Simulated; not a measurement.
# TiSi3O8: the cell at several levels of theory

How does the equilibrium cell of TiSi3O8 built on the rutile host prototype depend on the functional? It is relaxed with PBE, r2SCAN and PBEsol. This is a trial cell built on a prototype, not taken from a measured structure, and it needn't be the compound's ground state.

Code: an electronic-structure code. PAW datasets, plane waves, zero pressure. Spin-unpolarised throughout. Whether this structure exists isn't addressed.

### Step 1. The cell

This is the cell as the run starts from it, not yet at rest; its lengths are not the crystal's.

Space group Cmmm (No. 65), orthorhombic; a = 6.449 Å, b = 6.449 Å, c = 6.139 Å in the conventional setting, 10.64 Å³ an atom. Near Ti stand 6 O at 1.97–1.98 Å; near Si stand 6 O at 1.97–1.98 Å; near O stand 1 Ti at 1.97 Å and 2 Si at 1.98 Å; near O stand 2 Si at 1.97–1.98 Å and 1 Ti at 1.98 Å.

The structure in full:

```cif
data_structure
_symmetry_space_group_name_H-M 'Cmmm'
_symmetry_Int_Tables_number 65
_cell_length_a 6.4490
_cell_length_b 6.4490
_cell_length_c 6.1394
_cell_angle_alpha 90.000
_cell_angle_beta 90.000
_cell_angle_gamma 90.000
_cell_volume 255.34
loop_
_atom_site_label
_atom_site_type_symbol
_atom_site_symmetry_multiplicity
_atom_site_Wyckoff_symbol
_atom_site_fract_x
_atom_site_fract_y
_atom_site_fract_z
_atom_site_occupancy
Ti1 Ti 2 b 0.00000 0.50000 0.00000 1
Si1 Si 4 k 0.00000 0.00000 0.75000 1
O1 O 4 i 0.00000 0.19403 0.00000 1
O2 O 8 o 0.19403 0.50000 0.75000 1
Si2 Si 2 c 0.00000 0.50000 0.50000 1
O3 O 4 j 0.00000 0.19403 0.50000 1
```

### Step 2. Relaxation with PBE

File input.yaml:

```yaml
crystal:
  lattice:
    - [3.22451119, -3.22451119, 0.0]
    - [3.22451119, 3.22451119, 0.0]
    - [0.0, 0.0, 6.13944615]
  atoms:
    - { symbol: Ti, position: [0.5, 0.5, 0.0] }
    - { symbol: Si, position: [0.0, 0.0, 0.75] }
    - { symbol: O, position: [0.1940277, 0.1940277, 0.0] }
    - { symbol: O, position: [0.8059723, 0.8059723, 0.0] }
    - { symbol: O, position: [0.6940277, 0.3059723, 0.75] }
    - { symbol: O, position: [0.3059723, 0.6940277, 0.75] }
    - { symbol: Si, position: [0.5, 0.5, 0.5] }
    - { symbol: Si, position: [0.0, 0.0, 0.25] }
    - { symbol: O, position: [0.1940277, 0.1940277, 0.5] }
    - { symbol: O, position: [0.8059723, 0.8059723, 0.5] }
    - { symbol: O, position: [0.6940277, 0.3059723, 0.25] }
    - { symbol: O, position: [0.3059723, 0.6940277, 0.25] }
kpoints:
  mp_grid: { grid: [6, 6, 4] }
hamiltonian:
  xc: pbe
scf:
  occupations: { method: fermi_dirac, width: 0.02 }
relax:
  f_tol: 0.005
  cell: {}
```

What it wrote:

```text
Engine: dft, x86_64-unknown-linux-gnu
Pseudopotentials: kind: paw
Pseudopotential: Ti, paw, valence charge 12, recommended cutoff 420 eV (normal), Ti.paw
Pseudopotential: Si, paw, valence charge 4, recommended cutoff 420 eV (normal), Si.paw
Pseudopotential: O, paw, valence charge 6, recommended cutoff 420 eV (normal), O.paw
Functional definition: PBE
  parameter kappa = 0.804
  parameter beta = 0.06672455060314922
  exchange = pbe_x(kappa = kappa, mu = beta*pi^2/3)
  correlation = pbe_c(beta = beta)
Crystal: 12 atoms, lattice volume = 127.669 Å³
Basis set: ecut = 420 eV, 2501 PW (Γ), exchange–correlation on 64×64×90 points (8 copies of the dense FFT grid, shifted against one another)
Bands: 48, of which v1, the nominal top of the filled ones, is band 36 counted from 1 (35 counted from 0)
Symmetry: 8 space group operations
Space group: Cmmm (ITA 65), of the structure as read, at distance tolerance 5.0e-5 Å
k-points: 39 of 144
Non-local potential: Ti, projectors of the file, l = 0: 3, l = 1: 2, l = 2: 3, l = 3: 1
Non-local potential: Si, projectors of the file, l = 0: 2, l = 1: 2, l = 2: 2
Non-local potential: O, projectors of the file, l = 0: 2, l = 1: 2, l = 2: 1
PAW form: soft (Blöchl's): semilocal exchange-correlation on the pseudo side does not see the compensation charge
PAW one-centre angular grid: Ti, 590 points (default); XC on 64 Gauss nodes
PAW one-centre angular grid: Si, 110 points (default); XC on 64 Gauss nodes
PAW one-centre angular grid: O, 110 points (default); XC on 64 Gauss nodes
Initial density: superposition of atomic densities (neutral atoms: chi_scale 0, normalization atom), corrected by the library's trained network
Initial wavefunctions: pseudopotential atomic-orbital guess
Functional: x = pbe(κ = 0.804, μ = 0.2195149727645171), c = pbe(β = 0.06672455060314922)
SCF iter   1: F=—  HF=-8954.326580 eV  |F-HF|=—  |Δ(HF+E_count)|=         —  Δρ=3.83e-3  dr2=1.42e-2  ethr=1.77e-3  ⟨swp⟩=6.0  Hψ=8140  notcnv=0  defer=8
preconditioner: auto → Resta (q_TF=auto, 2.480 Å⁻¹)  ε∞=5.5  [insulator: Δε(μ)=1.473 eV  Ē_g=12.339 eV  σ=0.020 eV  W_gap=1.00  n_scr=36 (ndim 8)  ℏωp=26.3 eV  f_vac=0.000  D(μ)=0.00/eV (n_scr^D=0)  ε∞_Penn≈5.5]
SCF iter   2: F=—  HF=-8954.327153 eV  |F-HF|=—  |Δ(HF+E_count)|=   5.73e-4  Δρ=2.09e-3  dr2=5.15e-3  ethr=1.98e-5  ⟨swp⟩=2.0  Hψ=2809  notcnv=0  defer=215
SCF iter   3: F=—  HF=-8954.327497 eV  |F-HF|=—  |Δ(HF+E_count)|=   3.43e-4  Δρ=3.29e-4  dr2=1.43e-4  ethr=7.16e-6  ⟨swp⟩=2.5  Hψ=2971  notcnv=0  defer=215
SCF iter   4: F=—  HF=-8954.327467 eV  |F-HF|=—  |Δ(HF+E_count)|=   2.94e-5  Δρ=9.34e-5  dr2=9.16e-6  ethr=1.99e-7  ⟨swp⟩=2.1  Hψ=2530  notcnv=0  defer=215
SCF iter   5: F=—  HF=-8954.327589 eV  |F-HF|=—  |Δ(HF+E_count)|=   1.22e-4  Δρ=2.67e-5  dr2=7.46e-7  ethr=1.27e-8  ⟨swp⟩=2.4  Hψ=3125  notcnv=0  defer=217
SCF iter   6: F=-8954.327589 eV  HF=-8954.327589 eV  |F-HF|=7.59e-9  |Δ(HF+E_count)|=   3.38e-7  Δρ=5.65e-6  dr2=3.04e-8  ethr=1.39e-10  ⟨swp⟩=5.0  Hψ=6523  notcnv=0
SCF 1 converged in 6 iterations: F = -8954.327589 eV  dr2 = 3.04e-8
relax step   1: F+E_penalty+E_count = -8954.32758942 eV  Δ(F+E_penalty+E_count) = +0.000e0 eV  max|allowed force component| = 2.584e0 eV/Å  Δτ_max = 0.0000 Å  P = -34.446 GPa  Ω = 127.669 Å³  (6 SCF iters, dr2 threshold 1.00e-7 eV, accepted)
Crystal: 12 atoms, lattice volume = 115.944 Å³
Basis set: ecut = 420 eV, 2323 PW (Γ), exchange–correlation on 64×64×90 points (8 copies of the dense FFT grid, shifted against one another)
Initial density: handed on by an earlier stage of this run
Initial wavefunctions: those handed on with the density
iter 1 solved again at ethr=5.50e-4 eV; its pass at ethr=3.10e-3 eV (dr2=3.96e-1 eV) is discarded
SCF iter   1: F=—  HF=-8957.265769 eV  |F-HF|=—  |Δ(HF+E_count)|=         —  Δρ=2.07e-2  dr2=3.85e-1  ethr=5.50e-4  ⟨swp⟩=2.7  Hψ=8618  notcnv=0
preconditioner: auto → Resta (q_TF=auto, 2.520 Å⁻¹)  ε∞=5.2  [insulator: Δε(μ)=1.779 eV  Ē_g=13.470 eV  σ=0.020 eV  W_gap=1.00  n_scr=28 (ndim 8)  ℏωp=27.6 eV  f_vac=0.000  D(μ)=0.00/eV (n_scr^D=0)  ε∞_Penn≈5.2]
SCF iter   2: F=—  HF=-8957.172360 eV  |F-HF|=—  |Δ(HF+E_count)|=   9.34e-2  Δρ=7.25e-3  dr2=5.31e-2  ethr=5.35e-4  ⟨swp⟩=2.3  Hψ=3153  notcnv=0
SCF iter   3: F=—  HF=-8957.164946 eV  |F-HF|=—  |Δ(HF+E_count)|=   7.41e-3  Δρ=2.28e-3  dr2=4.91e-3  ethr=7.37e-5  ⟨swp⟩=3.2  Hψ=3343  notcnv=0
SCF iter   4: F=—  HF=-8957.165701 eV  |F-HF|=—  |Δ(HF+E_count)|=   7.55e-4  Δρ=2.97e-4  dr2=1.21e-4  ethr=6.82e-6  ⟨swp⟩=2.4  Hψ=3317  notcnv=0
SCF iter   5: F=—  HF=-8957.165969 eV  |F-HF|=—  |Δ(HF+E_count)|=   2.68e-4  Δρ=9.20e-5  dr2=9.01e-6  ethr=1.67e-7  ⟨swp⟩=2.0  Hψ=2979  notcnv=0
SCF iter   6: F=-8957.165972 eV  HF=-8957.165973 eV  |F-HF|=1.81e-7  |Δ(HF+E_count)|=   3.34e-6  Δρ=2.99e-5  dr2=7.89e-7  ethr=1.67e-9  ⟨swp⟩=5.0  Hψ=6425  notcnv=0
SCF 2 converged in 6 iterations: F = -8957.165972 eV  dr2 = 7.89e-7
relax step   2: F+E_penalty+E_count = -8957.16597241 eV  Δ(F+E_penalty+E_count) = -2.838e0 eV  max|allowed force component| = 1.664e0 eV/Å  Δτ_max = 0.0544 Å  P = -22.995 GPa  Ω = 115.944 Å³  energy of the carried Pulay correction = +5.643e-2 eV  (6 SCF iters, dr2 threshold 1.20e-6 eV, accepted)
Crystal: 12 atoms, lattice volume = 103.311 Å³
Basis set: ecut = 420 eV, 2035 PW (Γ), exchange–correlation on 64×64×90 points (8 copies of the dense FFT grid, shifted against one another)
iter 1 solved again at ethr=9.36e-4 eV; its pass at ethr=3.10e-3 eV (dr2=6.74e-1 eV) is discarded
SCF iter   1: F=—  HF=-8958.641002 eV  |F-HF|=—  |Δ(HF+E_count)|=         —  Δρ=2.86e-2  dr2=6.60e-1  ethr=9.36e-4  ⟨swp⟩=2.4  Hψ=9060  notcnv=0
preconditioner: auto → Resta (q_TF=auto, 2.569 Å⁻¹)  ε∞=4.9  [insulator: Δε(μ)=1.947 eV  Ē_g=14.892 eV  σ=0.020 eV  W_gap=1.00  n_scr=28 (ndim 8)  ℏωp=29.2 eV  f_vac=0.000  D(μ)=0.00/eV (n_scr^D=0)  ε∞_Penn≈4.9]
SCF iter   2: F=—  HF=-8958.464492 eV  |F-HF|=—  |Δ(HF+E_count)|=   1.77e-1  Δρ=1.04e-2  dr2=1.05e-1  ethr=9.16e-4  ⟨swp⟩=2.5  Hψ=3187  notcnv=0
SCF iter   3: F=—  HF=-8958.441036 eV  |F-HF|=—  |Δ(HF+E_count)|=   2.35e-2  Δρ=3.03e-3  dr2=8.79e-3  ethr=1.46e-4  ⟨swp⟩=3.3  Hψ=3365  notcnv=0
SCF iter   4: F=—  HF=-8958.441264 eV  |F-HF|=—  |Δ(HF+E_count)|=   2.27e-4  Δρ=4.34e-4  dr2=1.93e-4  ethr=1.22e-5  ⟨swp⟩=2.2  Hψ=3320  notcnv=0
SCF iter   5: F=—  HF=-8958.441567 eV  |F-HF|=—  |Δ(HF+E_count)|=   3.04e-4  Δρ=9.53e-5  dr2=8.83e-6  ethr=2.68e-7  ⟨swp⟩=2.0  Hψ=2967  notcnv=0
SCF iter   6: F=-8958.441574 eV  HF=-8958.441574 eV  |F-HF|=2.13e-7  |Δ(HF+E_count)|=   6.80e-6  Δρ=3.25e-5  dr2=7.59e-7  ethr=1.67e-9  ⟨swp⟩=5.0  Hψ=6491  notcnv=0
SCF 3 converged in 6 iterations: F = -8958.441574 eV  dr2 = 7.59e-7
relax step   3: F+E_penalty+E_count = -8958.44157396 eV  Δ(F+E_penalty+E_count) = -1.276e0 eV  max|allowed force component| = 4.007e-1 eV/Å  Δτ_max = 0.0610 Å  P = +3.358 GPa  Ω = 103.311 Å³  energy of the carried Pulay correction = +1.237e-1 eV  (6 SCF iters, dr2 threshold 1.20e-6 eV, accepted)
[... from here on, the SCF cycles and remarks between the steps are left out ...]
relax step   4: F+E_penalty+E_count = -8958.45210854 eV  Δ(F+E_penalty+E_count) = -1.053e-2 eV  max|allowed force component| = 2.811e-1 eV/Å  Δτ_max = 0.0148 Å  P = -0.047 GPa  Ω = 104.530 Å³  energy of the carried Pulay correction = +1.169e-1 eV  (6 SCF iters, dr2 threshold 1.20e-6 eV, accepted)
relax step   5: F+E_penalty+E_count = -8958.45663017 eV  Δ(F+E_penalty+E_count) = -4.522e-3 eV  max|allowed force component| = 3.508e-2 eV/Å  Δτ_max = 0.0086 Å  P = -0.132 GPa  Ω = 104.622 Å³  energy of the carried Pulay correction = +1.163e-1 eV  (6 SCF iters, dr2 threshold 1.20e-6 eV, accepted)
relax step   6: F+E_penalty+E_count = -8958.45709407 eV  Δ(F+E_penalty+E_count) = -4.639e-4 eV  max|allowed force component| = 9.222e-3 eV/Å  Δτ_max = 0.0015 Å  P = +0.065 GPa  Ω = 104.586 Å³  energy of the carried Pulay correction = +1.166e-1 eV  (6 SCF iters, dr2 threshold 4.37e-7 eV, accepted)
relax step   7: F+E_penalty+E_count = -8958.45685564 eV  Δ(F+E_penalty+E_count) = +2.384e-4 eV  max|allowed force component| = 1.931e-3 eV/Å  Δτ_max = 0.0006 Å  P = -0.003 GPa  Ω = 104.637 Å³  energy of the carried Pulay correction = +1.163e-1 eV  (6 SCF iters, dr2 threshold 4.86e-8 eV, accepted)
relax step   8: F+E_penalty+E_count = -8958.41511773 eV  Δ(F+E_penalty+E_count) = +4.174e-2 eV  max|allowed force component| = 3.302e-3 eV/Å  Δτ_max = 0.0000 Å  P = -0.836 GPa  Ω = 104.637 Å³  stress off target by 8.75e-1 GPa  SCF on the basis re-selected at this cell (its energy is not comparable with the rows above)  (6 SCF iters)
relax step   9: F+E_penalty+E_count = -8958.41814352 eV  Δ(F+E_penalty+E_count) = -3.026e-3 eV  max|allowed force component| = 1.048e-2 eV/Å  Δτ_max = 0.0014 Å  P = +0.064 GPa  Ω = 104.269 Å³  energy of the carried Pulay correction = +2.151e-3 eV  (6 SCF iters, dr2 threshold 1.20e-6 eV, accepted)
relax step  10: F+E_penalty+E_count = -8958.41802751 eV  Δ(F+E_penalty+E_count) = +1.160e-4 eV  max|allowed force component| = 1.596e-3 eV/Å  Δτ_max = 0.0003 Å  P = -0.001 GPa  Ω = 104.292 Å³  energy of the carried Pulay correction = +2.021e-3 eV  (6 SCF iters, dr2 threshold 1.44e-8 eV, accepted)
iter 1 solved again at ethr=1.37e-7 eV; its pass at ethr=3.10e-3 eV (dr2=9.86e-5 eV) is discarded
SCF iter   1: F=—  HF=-8958.416066 eV  |F-HF|=—  |Δ(HF+E_count)|=         —  Δρ=3.66e-5  dr2=2.15e-7  ethr=1.37e-7  ⟨swp⟩=3.7  Hψ=13863  notcnv=0
preconditioner: auto → Resta (q_TF=auto, 2.565 Å⁻¹)  ε∞=4.9  [insulator: Δε(μ)=1.776 eV  Ē_g=14.691 eV  σ=0.020 eV  W_gap=1.00  n_scr=28 (ndim 8)  ℏωp=29.1 eV  f_vac=0.000  D(μ)=0.00/eV (n_scr^D=0)  ε∞_Penn≈4.9]
SCF iter   2: F=—  HF=-8958.415992 eV  |F-HF|=—  |Δ(HF+E_count)|=   7.45e-5  Δρ=1.70e-5  dr2=3.97e-8  ethr=2.99e-10  ⟨swp⟩=2.6  Hψ=3484  notcnv=0
SCF iter   3: F=—  HF=-8958.415992 eV  |F-HF|=—  |Δ(HF+E_count)|=   7.94e-8  Δρ=4.33e-6  dr2=2.91e-9  ethr=5.52e-11  ⟨swp⟩=2.5  Hψ=3226  notcnv=0
iter 4 did not close the SCF: its close was put off for the readings that it lacked (scf_convergence_deferred on its scf_iter line)
SCF iter   4: F=-8958.415992 eV  HF=-8958.415992 eV  |F-HF|=1.09e-11  |Δ(HF+E_count)|=   5.76e-9  Δρ=2.23e-7  dr2=2.77e-11  ethr=4.04e-12  ⟨swp⟩=2.0  Hψ=2769  notcnv=0
iter 5 did not close the SCF: its close was put off for the readings that it lacked (scf_convergence_deferred on its scf_iter line)
SCF iter   5: F=-8958.415992 eV  HF=-8958.415992 eV  |F-HF|=1.82e-12  |Δ(HF+E_count)|=  3.64e-11  Δρ=6.66e-8  dr2=5.42e-12  ethr=1.00e-12  ⟨swp⟩=1.0  Hψ=1872  notcnv=0
iter 6 did not close the SCF: its close was put off for the readings that it lacked (scf_convergence_deferred on its scf_iter line)
SCF iter   6: F=-8958.415992 eV  HF=-8958.415992 eV  |F-HF|=1.82e-12  |Δ(HF+E_count)|=    0.00e0  Δρ=1.89e-8  dr2=4.22e-13  ethr=1.00e-12  ⟨swp⟩=1.0  Hψ=1872  notcnv=0
iter 7 did not close the SCF: its close was put off for the readings that it lacked (scf_convergence_deferred on its scf_iter line)
SCF iter   7: F=-8958.415992 eV  HF=-8958.415992 eV  |F-HF|=0.00e0  |Δ(HF+E_count)|=    0.00e0  Δρ=5.38e-9  dr2=1.86e-14  ethr=1.00e-12  ⟨swp⟩=1.0  Hψ=1872  notcnv=0
SCF iter   8: F=-8958.415992 eV  HF=-8958.415992 eV  |F-HF|=1.82e-12  |Δ(HF+E_count)|=    0.00e0  Δρ=1.82e-9  dr2=2.48e-15  ethr=1.00e-12  ⟨swp⟩=1.5  Hψ=4420  notcnv=0
SCF 11 converged in 8 iterations: F = -8958.415992 eV  dr2 = 2.48e-15
relax step  11: F+E_penalty+E_count = -8958.41599170 eV  Δ(F+E_penalty+E_count) = +2.036e-3 eV  max|allowed force component| = 1.660e-3 eV/Å  Δτ_max = 0.0000 Å  P = -0.027 GPa  Ω = 104.292 Å³  stress off target by 3.21e-2 GPa  SCF on the basis re-selected at this cell (its energy is not comparable with the rows above)  (8 SCF iters)
basis re-selected at this cell: Δ(F+E_penalty+E_count) = +2.036e-3 eV, ΔP = -0.027 GPa vs the last step (what re-selecting the basis moved, of the pressure what is left beyond the Pulay correction that the steps carried, after the strain that the cell walked since its last selection, with what the two solves' SCF thresholds leave and, on support functions, any second-order correction that the steps lacked; it is no measure of the basis error at this ecutwfc). This SCF's stress stands 3.21e-2 GPa from its target on what of the cell is left free (relax.cell.stress_tol is 5.00e-2 GPa) and its largest allowed force component is 1.66e-3 eV/Å (relax.f_tol is 5.00e-3 eV/Å): within both
SCF converged after 8 iterations
Free energy (F): -8958.415992 eV
Harris-Foulkes:  -8958.415992 eV  (|F-HF|=1.82e-12)
Internal energy: -8958.415992 eV  (E = F + TS)
E sigma→0 (E₀):  -8958.415992 eV
Fermi energy:    10.595014 eV
--- Per-component energies (eV) ---
  E_band       = -116.084776
  E_kinetic    = 1836.614746
  E_local      = -3505.717743  (includes V_loc(G=0)·N_el)
  E_nonlocal   = 450.565570
  E_hartree    = 1298.126643
  E_xc         = -862.014531
  E_vxc        = -1028.497077  (∫ρ·V_xc dr)
  E_paw        = -3852.299289  (= ΣΔE_a)
  E_vpaw       = -465.323900  (= ΣTr[D̂ρ^β])
  E_aug_tail   = 0.020343  (compensation charges beyond the density's cutoff)
  E_ewald      = -4323.711731
  E_smearing   = -0.000000  (= −TS)
  E_closure    = -0.000000  (closes the sum)
  Σ components = -8958.415992   (vs F -8958.415992, Δ=0.00e0)
--- Forces (eV/Å), atoms counted from 1 ---
  atom   1  Ti     0.00000000     0.00000000     0.00000000
  atom   2  Si     0.00000000     0.00000000    -0.00021781
  atom   3  O      0.00090763     0.00000000    -0.00000000
  atom   4  O     -0.00090763    -0.00000000     0.00000000
  atom   5  O      0.00000000     0.00166046    -0.00052283
  atom   6  O      0.00000000    -0.00166046    -0.00052283
  atom   7  Si     0.00000000     0.00000000     0.00000000
  atom   8  Si     0.00000000    -0.00000000     0.00021781
  atom   9  O      0.00095328    -0.00000000     0.00000000
  atom  10  O     -0.00095328     0.00000000    -0.00000000
  atom  11  O     -0.00000000     0.00166046     0.00052283
  atom  12  O      0.00000000    -0.00166046     0.00052283
  max |Σ_I F_I| component: 1.41e-18 eV/Å
--- Stress (GPa, compression-positive) ---
       -0.032144      -0.000000       0.000000
       -0.000000      -0.026676       0.000000
        0.000000       0.000000      -0.022922
  P = ⅓ Tr σ = -0.0272 GPa (-0.272 kbar)
--- Band table (eV; the first three rows and the last of 39) ---
  k-point 0: bands = ["-47.5196", "-23.9903", "-23.8314", "-23.6728", "-11.4962", "-9.3978", "-8.8606", "-8.5462", "-8.3345", "-8.2674", "-8.2344", "-7.5122", "-0.3894", "0.8418", "3.0365", "3.3413", "3.4938", "3.9701", "4.0918", "4.2456", "4.3334", "4.7677", "4.8197", "5.0297", "5.4653", "6.0586", "6.7978", "6.9331", "6.9430", "7.0035", "7.4943", "7.6574", "8.1385", "8.9693", "9.0626", "9.7168", "11.4931", "12.6400", "12.6887", "14.4349", "14.7506", "15.5644", "17.4310", "18.1157", "18.2642", "19.9310", "20.4025", "21.2001"]
  k-point 1: bands = ["-47.5196", "-23.9915", "-23.8313", "-23.6728", "-11.3148", "-9.9174", "-8.6907", "-8.6518", "-8.2757", "-8.1070", "-8.1046", "-7.5911", "-0.4678", "1.0950", "2.9711", "3.5627", "3.9059", "4.0383", "4.1354", "4.2985", "4.3095", "4.5016", "4.5515", "4.9857", "5.4937", "5.8332", "6.2659", "6.4773", "6.7692", "7.4386", "7.7503", "7.9652", "8.1076", "8.8261", "8.8390", "9.5865", "11.7085", "12.5949", "12.6660", "14.6176", "15.2882", "15.2931", "17.7448", "18.2807", "18.9012", "20.1872", "20.4831", "20.7306"]
  k-point 2: bands = ["-47.5196", "-23.9926", "-23.8312", "-23.6728", "-10.9779", "-10.4570", "-8.7800", "-8.5561", "-8.2001", "-8.0017", "-7.9990", "-7.6866", "-0.5168", "1.3345", "3.3009", "3.4157", "3.8232", "4.1210", "4.2122", "4.2661", "4.2805", "4.8767", "4.9018", "4.9232", "5.0868", "5.3442", "5.6996", "6.3950", "6.7205", "7.1246", "8.0798", "8.2352", "8.4382", "8.5796", "8.8122", "9.2859", "11.8937", "12.5482", "12.6435", "14.6922", "15.0578", "15.9852", "17.5827", "19.3940", "19.8746", "20.0445", "20.0844", "20.4174"]
  k-point 38: bands = ["-47.5193", "-23.9907", "-23.8359", "-23.6789", "-9.9727", "-9.7550", "-9.3603", "-9.0014", "-8.7990", "-8.4488", "-8.1939", "-7.8656", "0.8605", "0.9234", "2.0530", "3.1216", "3.2754", "3.6779", "3.9009", "3.9554", "4.4799", "5.1265", "5.1732", "5.3352", "6.4164", "6.4676", "6.5993", "7.4812", "7.5989", "7.7005", "7.8808", "7.9326", "7.9801", "8.2710", "8.2984", "8.3761", "12.0516", "12.1435", "12.6170", "14.5975", "15.2208", "16.8541", "17.2753", "17.9633", "20.2511", "20.6599", "21.1251", "21.3526"]
--- Relaxed structure (9 steps of the walk, 9 accepted, 2 SCFs on fresh bases) ---
  F+E_penalty+E_count = -8958.41599170 eV   max|allowed force component| = 1.660e-3 eV/Å   (the final SCF, on the basis selected at the relaxed cell)
  cell:  # Å, volume = 104.2915 Å³
    - [3.0929592092708513, -3.0417126785941084, 0.0]
    - [3.0929592092708513, 3.0417126785941084, 0.0]
    - [0.0, 0.0, 5.5427673366829975]
  atoms:
    - { symbol: Ti, position: [0.5, 0.5, -1.3023961488904977e-19] }
    - { symbol: Si, position: [2.213564748769328e-19, 2.381683590448011e-19, 0.7444511462149276] }
    - { symbol: O, position: [0.18132821532971338, 0.18132821532971338, -1.3023961488904977e-19] }
    - { symbol: O, position: [0.8186717846702866, 0.8186717846702866, -1.3023961488904977e-19] }
    - { symbol: O, position: [0.6999454109984752, 0.3000545890015248, 0.7326065747821963] }
    - { symbol: O, position: [0.3000545890015248, 0.6999454109984752, 0.7326065747821963] }
    - { symbol: Si, position: [0.5, 0.5, 0.5] }
    - { symbol: Si, position: [2.213564748769328e-19, 2.381683590448011e-19, 0.25554885378507236] }
    - { symbol: O, position: [0.19351943190349596, 0.19351943190349596, 0.5] }
    - { symbol: O, position: [0.8064805680965038, 0.8064805680965038, 0.5] }
    - { symbol: O, position: [0.6999454109984752, 0.3000545890015248, 0.2673934252178034] }
    - { symbol: O, position: [0.3000545890015248, 0.6999454109984752, 0.2673934252178034] }
```

Run time: 8.4 s. Hardware: 1 × NVIDIA H100 80GB HBM3 with 2 threads of AMD EPYC 7R13 (Zen 3), shared host; peak host memory 1.3 GiB.

The steps:

```tsv
step	energy change (meV/atom)	largest force (eV/Å)	pressure (GPa)	volume (Å³/atom)
1	0.0	2.5842	-34.45	10.639
2	-236.5	1.6638	-22.99	9.662
3	-342.8	0.4007	3.36	8.609
4	-343.7	0.2811	-0.05	8.711
5	-344.1	0.0351	-0.13	8.719
6	-344.1	0.0092	0.06	8.715
7	-344.1	0.0019	0.00	8.720
8	-340.6	0.0033	-0.84	8.720
9	-340.9	0.0105	0.06	8.689
10	-340.9	0.0016	0.00	8.691
11	-340.7	0.0017	-0.03	8.691
```

Steps 8, 11 solve the same cell on a plane-wave basis chosen anew, so the energy can jump there without a move.

The table lists every geometry solved, with passes on a fresh basis, whose energies don't compare exactly with the rows above.

|  | before | after | change |
| --- | --- | --- | --- |
| a (Å) | 6.449 | 6.083 | -5.67 % |
| b (Å) | 6.449 | 6.186 | -4.08 % |
| c (Å) | 6.139 | 5.543 | -9.72 % |
| volume (Å³/atom) | 10.639 | 8.691 | -18.31 % |
| shortest distance (Å) | 1.973 | 1.773 | -10.17 % |
| space group | Cmmm | Cmmm | same |

[end of part 1 of 3]
